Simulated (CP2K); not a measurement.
# BAsH6 (B(AsH3)H3): IPEA1-xTB

Aim: the energy change on altering one bond length of BAsH6 (B(AsH3)H3) at IPEA1-xTB, from 2 runs. 

Program for the calculation: CP2K 2026.2.

3 further runs of the same task are left out: 2 that didn't finish, 1 set aside as unsound or not needed.

### 1 The molecule

BAsH6: 8 atoms, total charge 0, spin state singlet. As SMILES, `[H]B([H])([H])<-[AsH3]`. Geometry: a GFN2-xTB relaxation, a rough one for these elements and not checked as a minimum.

Bond lengths: B1–As2 2.060 Å, As2–H3 1.486 Å, As2–H4 1.486 Å, As2–H5 1.486 Å, B1–H6 1.191 Å, B1–H7 1.190 Å, B1–H8 1.190 Å. Some angles: B1–As2–H3 122.7°, B1–As2–H4 122.4°, B1–As2–H5 122.7°, As2–B1–H6 103.9°, As2–B1–H7 103.9°, As2–B1–H8 103.8°, H3–As2–H4 93.8°, H3–As2–H5 93.8°, H4–As2–H5 93.7°, H6–B1–H7 114.5°.

### 2 Energy and gradient at IPEA1-xTB

Input file molecule.pdb:

```
HETATM    1 B    MOL A   1      -0.004   0.011  -1.223  1.00  0.00           B
HETATM    2 As   MOL A   1       0.002  -0.005   0.837  1.00  0.00          AS
HETATM    3 H    MOL A   1       0.729   1.008   1.645  1.00  0.00           H
HETATM    4 H    MOL A   1       0.529  -1.152   1.622  1.00  0.00           H
HETATM    5 H    MOL A   1      -1.242   0.099   1.644  1.00  0.00           H
HETATM    6 H    MOL A   1       1.148  -0.073  -1.513  1.00  0.00           H
HETATM    7 H    MOL A   1      -0.507   1.054  -1.499  1.00  0.00           H
HETATM    8 H    MOL A   1      -0.655  -0.942  -1.512  1.00  0.00           H
END
```

Input file run.inp:

```
&GLOBAL
  PROJECT run
  RUN_TYPE ENERGY_FORCE
  PRINT_LEVEL MEDIUM
&END GLOBAL

&FORCE_EVAL
  METHOD QS
  &DFT
    CHARGE 0
    MULTIPLICITY 1
    &QS
      METHOD XTB
      EPS_DEFAULT 1.0E-10
      &XTB
        GFN_TYPE TBLITE
        &TBLITE
          METHOD IPEA1
        &END TBLITE
        CHECK_ATOMIC_CHARGES F
      &END XTB
    &END QS
    &POISSON
      PERIODIC NONE
      POISSON_SOLVER ANALYTIC
    &END POISSON
    &SCF
      SCF_GUESS ATOMIC
      EPS_SCF 1.0E-07
      MAX_SCF 150
      ADDED_MOS 4
      &DIAGONALIZATION
        ALGORITHM STANDARD
      &END DIAGONALIZATION
      &MIXING
        METHOD DIRECT_P_MIXING
        ALPHA 0.4
      &END MIXING
    &END SCF
    &PRINT
      &MOMENTS
        PERIODIC F
        REFERENCE COM
        MAX_MOMENT 1
      &END MOMENTS
      &MO ON
        ENERGIES T
        OCCUPATION_NUMBERS T
        NDIGITS 6
        &EACH
          QS_SCF 0
        &END EACH
        ADD_LAST NUMERIC
      &END MO
      &HIRSHFELD OFF
      &END HIRSHFELD
    &END PRINT
  &END DFT
  &SUBSYS
    &CELL
      ABC [angstrom] 12.4 12.2 13.2
      PERIODIC NONE
    &END CELL
    &TOPOLOGY
      COORD_FILE_NAME molecule.pdb
      COORD_FILE_FORMAT PDB
      CONN_FILE_FORMAT OFF
      &CENTER_COORDINATES
      &END CENTER_COORDINATES
    &END TOPOLOGY
  &END SUBSYS
  &PRINT
    &FORCES ON
    &END FORCES
  &END PRINT
&END FORCE_EVAL
```

Command:

```bash
$ OMP_NUM_THREADS=1 cp2k.psmp run.inp > run.out
```

Output:

```text
CP2K| version string:                                       CP2K version 2026.2
[...]
 GLOBAL| Method name                                                        CP2K
[...]
 GLOBAL| Run type                                                   ENERGY_FORCE
[...]
                             - Atoms:                                          8
[...]
                             - Spherical basis functions:                     26
[...]
 Number of electrons:                                                         14
[...]
  *** SCF run converged in    11 steps ***
[...]
  Fermi energy:                                                -0.27100233749511
[...]
 TB_DIPOLE| Moment [Debye]          0.01182699      -0.03222454       3.92674347
 TB_DIPOLE| Derivative [a.u.]       0.00000000       0.00000000       0.00000000
[...]
 ENERGY| Total FORCE_EVAL ( QS ) energy [hartree]             -7.843696169854870
 FORCES| Atomic forces [hartree/bohr]
 FORCES|   Atom     x               y               z               |f|
 FORCES|      1  4.90976824E-04  1.43875651E-04  2.71509783E-02   2.71557983E-02
 FORCES|      2  1.41526135E-04 -7.21784910E-04  2.88230656E-02   2.88324489E-02
 FORCES|      3 -5.54215456E-03 -7.47478057E-03 -1.27046875E-02   1.57479175E-02
 FORCES|      4 -3.97247602E-03  8.83929092E-03 -1.26104847E-02   1.59040232E-02
 FORCES|      5  9.47438170E-03 -6.30899974E-04 -1.28897127E-02   1.60095795E-02
 FORCES|      6  3.03832368E-03 -1.74613119E-04 -5.75664136E-03   6.51159122E-03
 FORCES|      7 -1.44373972E-03  3.06333962E-03 -5.92986135E-03   6.82873998E-03
 FORCES|      8 -2.18683803E-03 -3.04442763E-03 -6.08265630E-03   7.14489383E-03
 FORCES| Sum    -6.93889390E-18  4.55364912E-17  1.50920942E-16
 FORCES| Total atomic force                                       1.57793698E-16
[...]
```

Wall time 0.22 s (1 thread of Arm Neoverse V2, shared host).

### 3 The distorted shape, same level

Input file molecule.pdb:

```
HETATM    1 B    MOL A   1       0.432  -0.025  -1.506  1.00  0.00           B
HETATM    2 As   MOL A   1       0.438  -0.041   0.555  1.00  0.00          AS
HETATM    3 H    MOL A   1       1.164   0.972   1.363  1.00  0.00           H
HETATM    4 H    MOL A   1       0.965  -1.188   1.339  1.00  0.00           H
HETATM    5 H    MOL A   1      -1.242   0.099   1.644  1.00  0.00           H
HETATM    6 H    MOL A   1       1.583  -0.109  -1.795  1.00  0.00           H
HETATM    7 H    MOL A   1      -0.071   1.017  -1.781  1.00  0.00           H
HETATM    8 H    MOL A   1      -0.220  -0.979  -1.795  1.00  0.00           H
END
```

Input file qs.inp:

```
&GLOBAL
  PROJECT qs
  RUN_TYPE ENERGY_FORCE
  PRINT_LEVEL MEDIUM
&END GLOBAL

&FORCE_EVAL
  METHOD QS
  &DFT
    # Quickstep
    &QS
      METHOD XTB
      EPS_DEFAULT 1.0E-10
      &XTB
        GFN_TYPE TBLITE
        &TBLITE
          METHOD IPEA1
        &END TBLITE
        CHECK_ATOMIC_CHARGES F
      &END XTB
    &END QS
    # isolated system
    &POISSON
      PERIODIC NONE
      POISSON_SOLVER ANALYTIC
    &END POISSON
    &SCF
      SCF_GUESS ATOMIC
      EPS_SCF 1.0E-07
      MAX_SCF 150
      ADDED_MOS 4
      &DIAGONALIZATION
        ALGORITHM STANDARD
      &END DIAGONALIZATION
      &MIXING
        METHOD DIRECT_P_MIXING
        ALPHA 0.4
      &END MIXING
    &END SCF
    &PRINT
      &MOMENTS
        PERIODIC F
        REFERENCE COM
        MAX_MOMENT 1
      &END MOMENTS
      &MO ON
        ENERGIES T
        OCCUPATION_NUMBERS T
        NDIGITS 6
        &EACH
          QS_SCF 0
        &END EACH
        ADD_LAST NUMERIC
      &END MO
      &HIRSHFELD OFF
      &END HIRSHFELD
    &END PRINT
  &END DFT
  &SUBSYS
    # vacuum box
    &CELL
      ABC 12.8 12.2 13.4
      PERIODIC NONE
    &END CELL
    &TOPOLOGY
      COORD_FILE_NAME molecule.pdb
      COORD_FILE_FORMAT PDB
      CONN_FILE_FORMAT OFF
      &CENTER_COORDINATES
      &END CENTER_COORDINATES
    &END TOPOLOGY
  &END SUBSYS
  &PRINT
    &FORCES ON
    &END FORCES
  &END PRINT
&END FORCE_EVAL
```

Command:

```bash
$ OMP_NUM_THREADS=1 cp2k.psmp -i qs.inp -o qs.out
```

Output:

```text
CP2K| version string:                                       CP2K version 2026.2
[...]
 GLOBAL| Method name                                                        CP2K
[...]
 GLOBAL| Run type                                                   ENERGY_FORCE
[...]
                             - Atoms:                                          8
[...]
                             - Spherical basis functions:                     26
[...]
 Number of electrons:                                                         14
[...]
  *** SCF run converged in    13 steps ***
[...]
  Fermi energy:                                                -0.32496995636327
[...]
 TB_DIPOLE| Moment [Debye]          0.25956522      -0.04914340       3.52827726
 TB_DIPOLE| Derivative [a.u.]       0.00000000       0.00000000       0.00000000
[...]
 ENERGY| Total FORCE_EVAL ( QS ) energy [hartree]             -7.781576611599146
 FORCES| Atomic forces [hartree/bohr]
 FORCES|   Atom     x               y               z               |f|
 FORCES|      1 -6.90920892E-03 -4.83379237E-04  2.69637405E-02   2.78390755E-02
 FORCES|      2 -4.72246106E-02  3.26090713E-03  5.41447550E-02   7.19197599E-02
 FORCES|      3 -9.49502813E-03 -7.03691876E-03 -1.05984628E-02   1.58745456E-02
 FORCES|      4 -7.99486525E-03  9.10426623E-03 -1.04658142E-02   1.60105840E-02
 FORCES|      5  6.87871937E-02 -5.68725657E-03 -4.56079432E-02   8.27291206E-02
 FORCES|      6  5.34459611E-03 -3.74823145E-04 -1.80560290E-03   5.65379535E-03
 FORCES|      7 -1.27264581E-03  3.38057489E-03 -6.49410656E-03   7.43110584E-03
 FORCES|      8 -1.23543110E-03 -2.16337054E-03 -6.13656580E-03   6.62298286E-03
 FORCES| Sum     3.20923843E-17 -1.20996962E-16 -8.67361738E-18
 FORCES| Total atomic force                                       1.25480746E-16
[...]
```

Wall time 0.22 s (1 thread of Arm Neoverse V2, shared host).

### 4 What came out

At IPEA1-xTB:

```
                                                          quantity        value
                                         first shape: total energy  -7.84370 Eh
            first shape: dipole moment (from atomic charges alone)       3.93 D
                                          first shape: HOMO energy    -13.51 eV
                                          first shape: LUMO energy     -6.46 eV
                                        first shape: HOMO–LUMO gap      7.05 eV
                             first shape: largest force on an atom   1.483 eV/Å
                                     distorted shape: total energy  -7.78158 Eh
        distorted shape: dipole moment (from atomic charges alone)       3.54 D
                                      distorted shape: HOMO energy    -13.27 eV
                                      distorted shape: LUMO energy     -7.93 eV
                                    distorted shape: HOMO–LUMO gap      5.34 eV
                         distorted shape: largest force on an atom   4.254 eV/Å
energy change with the As2–H5 bond stretched from 1.486 to 2.007 Å     1.690 eV
```

In words: With the As2–H5 bond stretched from 1.486 to 2.007 Å the energy rises by 1.69 eV (39 kcal/mol). The first shape isn't relaxed at this level, so the change isn't measured from a minimum. The largest force (first shape) is 1.48 eV/Å: the shape isn't a stationary point for this species at this level. The dipole (first shape) comes from point charges on the atoms alone, without atomic dipoles, so it is partial. The dipole (distorted shape) comes from point charges on the atoms alone, without atomic dipoles, so it is partial.
